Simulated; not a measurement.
# SnAs2: the cost of one run

Program: an electronic-structure code. Level of theory: DFT PBE, scalar-relativistic, plane waves, PAW. These are calculated values, not measurements.

### Step 1. Starting point

Symmetry: P-6m2, No. 187, hexagonal system. The conventional cell has a = 2.984 Å, b = 2.984 Å, c = 13.110 Å, α = 90.00°, β = 90.00°, γ = 120.00°. Sn (site symmetry -6m2) is surrounded by 6 As at 2.21 Å. As (site symmetry 3m) has 3 Sn at 2.21 Å as nearest neighbours.

Structure file:

```cif
data_structure
_symmetry_space_group_name_H-M 'P-6m2'
_symmetry_Int_Tables_number 187
_cell_length_a 2.9838
_cell_length_b 2.9838
_cell_length_c 13.1100
_cell_angle_alpha 90.000
_cell_angle_beta 90.000
_cell_angle_gamma 120.000
_cell_volume 101.08
loop_
_atom_site_label
_atom_site_type_symbol
_atom_site_symmetry_multiplicity
_atom_site_Wyckoff_symbol
_atom_site_fract_x
_atom_site_fract_y
_atom_site_fract_z
_atom_site_occupancy
Sn1 Sn 1 f 0.66667 0.33333 0.50000 1
As1 As 2 g 0.00000 0.00000 0.60542 1
```

Recipe of the guess: species swapped into a database cell of NbS2 (P-6m2, No. 187), with Sn on the Nb sites and As on the S sites. The dimensions are guesses.

### Step 2. Probe: one point on a coarse mesh

File input.yaml:

```yaml
crystal:
  lattice:
    - [2.98378356, 0.0, 0.0]
    - [-1.49189178, 2.58403237, 0.0]
    - [0.0, 0.0, 13.10998262]
  atoms:
    - { symbol: Sn, position: [0.66666667, 0.33333333, 0.5] }
    - { symbol: As, position: [0.0, 0.0, 0.60542154] }
    - { symbol: As, position: [0.0, 0.0, 0.39457846] }
basis:
  ecutwfc: 420
kpoints:
  mp_grid: { grid: [6, 6, 2] }
hamiltonian:
  xc: pbe
scf:
  occupations: { method: gaussian, width: 0.1 }
  lower_state_search: "off"
output:
  forces: true
  stress: true
  eigenvalues: true
```

Started as:

```sh
$ dft run input.yaml --threads 1 --pin off --max-ram 2560MiB --backend cpu --events-out ev --progress --plain --runs-dir out
```

Q: Estimate wall time and peak memory on 1 thread of Arm Neoverse V1, shared host.

About 4.1 s, with a peak of 0.32 GiB.
